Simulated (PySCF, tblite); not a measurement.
# C2H5BF2O2Si: geometry, infrared bands and NMR shifts

Aim: predict the infrared bands and NMR shifts of C2H5BF2O2Si (`O=C(CB(F)F)O[SiH3]`).

Programs: tblite 0.8.0 and PySCF 2.14.0, with density-fitted response routines of our own. Each step states its level of theory. These are calculated values for one molecule in the gas phase, unless marked as measured. Atoms count from 0, in the outputs and in this text.

## Step 1: Starting geometry

13 atoms, charge 0, multiplicity 1; geometry from: force field or distance geometry start.

Bonds of the start (Å): O0–C1 1.27, C1–C2 1.50, C2–B3 1.60, B3–F4 1.43, B3–F5 1.44, C1–O6 1.39, O6–Si7 1.74, C2–H8 1.11, C2–H9 1.10, Si7–H10 1.47, Si7–H11 1.48, Si7–H12 1.46.

## Step 2: Geometry optimisation with GFN2-xTB

The job: settings as JSON, then the geometry in Å.

```
{"job": {"kind": "relax", "xc": "GFN2-xTB", "basis": "xTB"}, "charge": 0, "multiplicity": 1}
O      0.283900     0.485600     1.683000
C      0.133400    -0.193000     0.623700
C      1.273400    -1.059900     0.162100
B      2.180100    -0.235700    -0.863200
F      1.626800     0.250700    -2.086900
F      3.571500    -0.024500    -0.555200
O     -1.039400    -0.134300    -0.119500
Si    -2.397900     0.860600     0.334400
H      0.864600    -1.955700    -0.355300
H      1.871900    -1.393700     1.027200
H     -2.899000     0.445800     1.652700
H     -3.478900     0.687100    -0.661700
H     -1.994800     2.267600     0.383800
```

The run is started by

```sh
$ OMP_NUM_THREADS=1 python probes_run.py task.json out
```

The driver reads the jobs from task.json and runs them one after another.

Log:

```text
step      E/eV     max force
  0    -748.86562    4.407
  1    -749.36636    4.672
  2    -749.62338    1.729
  3    -749.70077    0.995
  4    -749.76890    0.654
  5    -749.78856    0.528
  6    -749.83088    0.409
  7    -749.84965    0.492
  8    -749.88206    0.534
  9    -749.90398    0.419
 10    -749.92018    0.374
 11    -749.92800    0.223
 12    -749.93239    0.153
 13    -749.93523    0.123
 14    -749.93734    0.122
 15    -749.93892    0.124
 16    -749.94047    0.131
 17    -749.94188    0.110
 18    -749.94275    0.069
 19    -749.94315    0.061
 20    -749.94343    0.064
 21    -749.94380    0.077
 22    -749.94426    0.080
 23    -749.94473    0.064
 24    -749.94514    0.056
 25    -749.94551    0.051
 26    -749.94590    0.057
 27    -749.94632    0.066
 28    -749.94677    0.071
 29    -749.94717    0.049
 30    -749.94744    0.039
 31    -749.94758    0.025
 32    -749.94768    0.030
 33    -749.94780    0.037
 34    -749.94798    0.041
 35    -749.94821    0.043
 36    -749.94841    0.036
 37    -749.94853    0.029
 38    -749.94862    0.032
 39    -749.94874    0.034
 40    -749.94886    0.029
 41    -749.94896    0.024
 42    -749.94903    0.023
 43    -749.94910    0.026
 44    -749.94919    0.028
 45    -749.94929    0.026
 46    -749.94938    0.027
 47    -749.94948    0.031
 48    -749.94962    0.039
 49    -749.94983    0.040
 50    -749.95009    0.041
 51    -749.95030    0.032
 52    -749.95042    0.023
 53    -749.95048    0.016
 54    -749.95052    0.017
 55    -749.95055    0.017
 56    -749.95059    0.022
 57    -749.95065    0.026
 58    -749.95072    0.024
 59    -749.95077    0.021
 60    -749.95081    0.024
 61    -749.95088    0.030
 62    -749.95097    0.033
 63    -749.95109    0.033
 64    -749.95117    0.022
 65    -749.95121    0.021
 66    -749.95126    0.027
 67    -749.95135    0.037
 68    -749.95154    0.047
 69    -749.95182    0.046
 70    -749.95202    0.031
 71    -749.95209    0.016
 72    -749.95212    0.009
```

Relaxation path: (not every step is listed)

```csv
step,energy from step 0 (eV),largest force (eV/Å)
0,0.0000,4.4071
1,-0.5007,4.6721
2,-0.7578,1.7288
3,-0.8351,0.9948
4,-0.9033,0.6537
5,-0.9229,0.5283
6,-0.9653,0.4095
7,-0.9840,0.4921
8,-1.0164,0.5340
13,-1.0696,0.1230
18,-1.0771,0.0693
23,-1.0791,0.0638
28,-1.0811,0.0707
33,-1.0822,0.0366
38,-1.0830,0.0322
43,-1.0835,0.0263
48,-1.0840,0.0388
53,-1.0849,0.0162
58,-1.0851,0.0244
63,-1.0855,0.0327
67,-1.0857,0.0367
68,-1.0859,0.0474
69,-1.0862,0.0460
70,-1.0864,0.0310
71,-1.0865,0.0164
72,-1.0865,0.0095
```

Close pairs (by a distance rule), those that changed most:

```csv
bond,before (Å),after (Å),change (Å)
B3–F5,1.441,1.313,-0.128
B3–F4,1.428,1.314,-0.115
O6–Si7,1.744,1.668,-0.076
C1–O6,1.390,1.318,-0.072
O0–C1,1.267,1.200,-0.067
Si7–H11,1.480,1.455,-0.025
C2–H8,1.112,1.091,-0.022
C2–H9,1.104,1.089,-0.015
```

The final coordinates are the input of the step that follows.

## Step 3: Infrared spectrum with GFN2-xTB

The job: settings as JSON, then the geometry in Å.

```
{"job": {"kind": "ir", "xc": "GFN2-xTB", "basis": "xTB"}, "charge": 0, "multiplicity": 1}
O      0.194677     0.393536     1.808562
C      0.109875    -0.182166     0.759461
C      1.208958    -1.054069     0.175845
B      2.032378    -0.202041    -0.875640
F      1.491371     0.301534    -1.961479
F      3.306841     0.076590    -0.726766
O     -0.946573    -0.105562    -0.024441
Si    -2.259392     0.866631     0.314555
H      0.727471    -1.897696    -0.319917
H      1.844379    -1.406904     0.986502
H     -2.822451     0.467531     1.598935
H     -3.076110     0.488126    -0.828961
H     -1.815812     2.254975     0.318431
```

Log:

```text
mode    cm-1     km/mol
  1      12.9      0.17
  2      36.4      1.80
  3      63.2      0.53
  4      99.5      5.61
  5     117.1      5.44
  6     139.8      1.78
  7     256.9      1.52
  8     364.8      6.42
  9     421.5     34.47
 10     486.8     37.81
 11     570.0     21.70
 12     601.3     56.22
 13     621.8     47.19
 14     688.3     62.91
 15     740.7    200.50
 16     760.9    138.31
 17     775.1    158.59
 18     790.0     58.29
 19     795.4    353.76
 20     867.4     61.45
 21     962.0     26.84
 22    1061.1     16.67
 23    1173.0    409.45
 24    1201.6    429.70
 25    1279.2    318.02
 26    1310.0    495.68
 27    1414.8     19.58
 28    1773.1    433.68
 29    2307.0    325.66
 30    2318.9    138.82
 31    2340.9    220.04
 32    2991.6      1.78
 33    3025.2      4.15
```

Which atoms move in the most intense modes:

```csv
cm⁻¹,km/mol,atoms
795,353.8,"H10 32 %, H12 32 %, H11 28 %"
1173,409.4,"C2 27 %, H9 24 %, H8 20 %, C1 18 %"
1202,429.7,"C1 26 %, B3 23 %, H9 23 %, O6 13 %"
1279,318.0,"B3 46 %, C1 18 %"
1310,495.7,"B3 70 %, F4 12 %, F5 11 %"
1773,433.7,"C1 62 %, O0 36 %"
2307,325.7,"H10 64 %, H12 32 %"
2341,220.0,H11 97 %
```

## Step 4: NMR shieldings: PBE0/pcSseg-1

Settings changed since step 3:

```diff
@@ -1,2 +1,2 @@
-{"job": {"kind": "ir", "xc": "GFN2-xTB", "basis": "xTB"}, "charge": 0, "multiplicity": 1}
+{"job": {"kind": "nmr", "xc": "PBE0", "basis": "pcSseg-1"}, "charge": 0, "multiplicity": 1}
 O      0.194677     0.393536     1.808562
```

Method: GIAO PBE0/pcSseg-1 NMR shielding, non-relativistic, gas phase.

Log:

```text
coarse grid: 12328 points
cycle   1  E = -742.9402008189  dE =  1.195e+00  |g| = 1.096e+00  |ddm| = 3.236e+00
cycle   2  E = -742.5703999237  dE =  3.698e-01  |g| = 1.825e+00  |ddm| = 1.745e+00
cycle   3  E = -743.1332893557  dE = -5.629e-01  |g| = 2.937e-01  |ddm| = 1.247e+00
cycle   4  E = -743.1484758374  dE = -1.519e-02  |g| = 8.138e-02  |ddm| = 2.257e-01
cycle   5  E = -743.1494556061  dE = -9.798e-04  |g| = 2.597e-02  |ddm| = 5.564e-02
cycle   6  E = -743.1495988674  dE = -1.433e-04  |g| = 4.141e-03  |ddm| = 1.873e-02
cycle   7  E = -743.1496018050  dE = -2.938e-06  |g| = 1.263e-03  |ddm| = 2.987e-03
final grid: 118040 points
cycle   8  E = -743.2247322869  dE = -4.289e-05  |g| = 1.219e-02  |ddm| = 1.921e-02
cycle   9  E = -743.2246895836  dE =  4.270e-05  |g| = 1.971e-02  |ddm| = 1.794e-02
cycle  10  E = -743.2247564823  dE = -6.690e-05  |g| = 2.400e-03  |ddm| = 1.185e-02
cycle  11  E = -743.2247574664  dE = -9.840e-07  |g| = 4.037e-04  |ddm| = 1.586e-03
cycle  12  E = -743.2247574921  dE = -2.572e-08  |g| = 1.330e-04  |ddm| = 3.010e-04
cycle  13  E = -743.2247574953  dE = -3.210e-09  |g| = 2.553e-05  |ddm| = 9.099e-05
cycle  14  E = -743.2247574954  dE = -9.459e-11  |g| = 7.482e-06  |ddm| = 1.882e-05
converged SCF energy = -743.2247574954

GIAO shielding tensors (ppm)
atom      isotropic    diamagn.    paramagn.     s11        s22        s33       span
  0 O     -129.092     402.875    -531.966   -403.102   -237.749    253.576    656.678
  1 C       13.279     251.838    -238.559    -85.343     50.988     74.191    159.535
  2 C      158.364     254.582     -96.218    139.365    148.937    186.790     47.425
  3 B       74.254     191.498    -117.244     56.423     80.492     85.847     29.424
  4 F      237.376     470.211    -232.835     55.806    285.827    370.496    314.691
  5 F      229.522     464.257    -234.735     53.106    284.220    351.238    298.132
  6 O      146.101     402.513    -256.413      6.004    213.409    218.889    212.885
  7 Si     387.452     880.589    -493.137    357.768    362.004    442.585     84.817
  8 H       29.163      30.434      -1.270     25.954     28.540     32.996      7.042
  9 H       29.413      29.456      -0.042     26.125     27.937     34.177      8.052
 10 H       26.712      29.296      -2.585     23.468     25.134     31.532      8.065
 11 H       27.137      29.787      -2.650     23.646     26.021     31.743      8.097
 12 H       26.816      29.937      -3.120     23.453     25.458     31.538      8.086
```

It took 56 s on 1 thread of Intel Xeon at 2.50GHz, shared host; peak memory 0.75 GiB.

The references, computed at this level on geometries of the same kind, shield at (ppm): ¹H TMS 31.72, ¹³C TMS 186.9, ²⁹Si TMS 349.2, ¹⁹F CFCl3 170.9, ¹⁷O H2O 336.1, ¹¹B BF3·OEt2 100.1. Their shielding less the atom's gives the shift. The references are single molecules in the gas phase, so shifts against H2O, NH3, PH3, H3PO4 or CFCl3 are not on the usual liquid scales and can be off by tens of ppm. Atoms listed in one row are averaged.

```csv
atoms,environment,σ (ppm),δ (ppm),δ scaled to CDCl3
C1,carbonyl carbon,13.3,173.6,167.6
C2,"sp3 CH2 bonded to B, α to a carbonyl",158.4,28.6,26.0
"H10, H11, H12",hydrogen on a silicon bonded to O,26.89,4.83,–
"H8, H9","hydrogen on an sp3 CH2 bonded to B, α to a carbonyl",29.29,2.43,2.39
O0,carbonyl oxygen,-129.1,465.2,–
O6,"oxygen bonded to C, Si",146.1,190.0,–
B3,"boron bonded to C, 2 F",74.3,25.8,–
"F4, F5",fluorine bonded to B,233.4,-62.5,–
Si7,"silicon bonded to O, 3 H",387.5,-38.3,–
```

The scaled column applies a straight-line fit of computed shieldings to shifts measured in CDCl3, and one for carbons that bear F (root-mean-square error 0.16 ppm for H, 1.9 ppm for C).

Charges from the same density, by scheme (e):

```csv
atoms,Mulliken,IAO,Hirshfeld,ESP fit
O0,-0.39,-0.45,-0.26,-0.57
C1,0.40,0.54,0.22,0.91
C2,-0.41,-0.51,-0.15,-0.76
B3,0.77,0.76,0.33,0.86
"F4, F5",-0.28,-0.31,-0.14,-0.32
O6,-0.57,-0.58,-0.18,-0.51
Si7,0.68,0.85,0.40,0.58
```

Mayer bond orders: O0–C1 1.96, C1–C2 0.98, C2–B3 0.93, B3–F4 1.14, B3–F5 1.15, C1–O6 1.09, O6–Si7 0.82.

## Step 5: Outcome

```
                                                                 quantity                  value
                                strongest single infrared mode (GFN2-xTB)  1310 cm⁻¹, 496 km/mol
                                             zero-point energy (GFN2-xTB)          46.3 kcal/mol
                                   ¹³C shifts against TMS (PBE0/pcSseg-1)        173.6, 28.6 ppm
   ¹H shifts against TMS (PBE0/pcSseg-1, means over atoms taken as alike)         4.83, 2.43 ppm
                                   ¹⁷O shifts against H2O (PBE0/pcSseg-1)       465.2, 190.0 ppm
                              ¹¹B shifts against BF3·OEt2 (PBE0/pcSseg-1)               25.8 ppm
¹⁹F shifts against CFCl3 (PBE0/pcSseg-1, means over atoms taken as alike)              -62.5 ppm
                                  ²⁹Si shifts against TMS (PBE0/pcSseg-1)              -38.3 ppm
```

What this shows: Over 72 steps the energy fell by 1.087 eV; of the close pairs, B3–F5 changed most, 1.441 to 1.313 Å. All 33 modes are real, so the xTB geometry is a minimum. The strongest single mode, at 1310 cm⁻¹, moves mainly B3. GFN2-xTB is a fitted tight-binding method: band positions and strengths are rough. Its intensities can rank the bands wrongly. At PBE0/pcSseg-1: Shielding is most anisotropic at O0 (span 657 ppm, paramagnetic term -532 ppm).
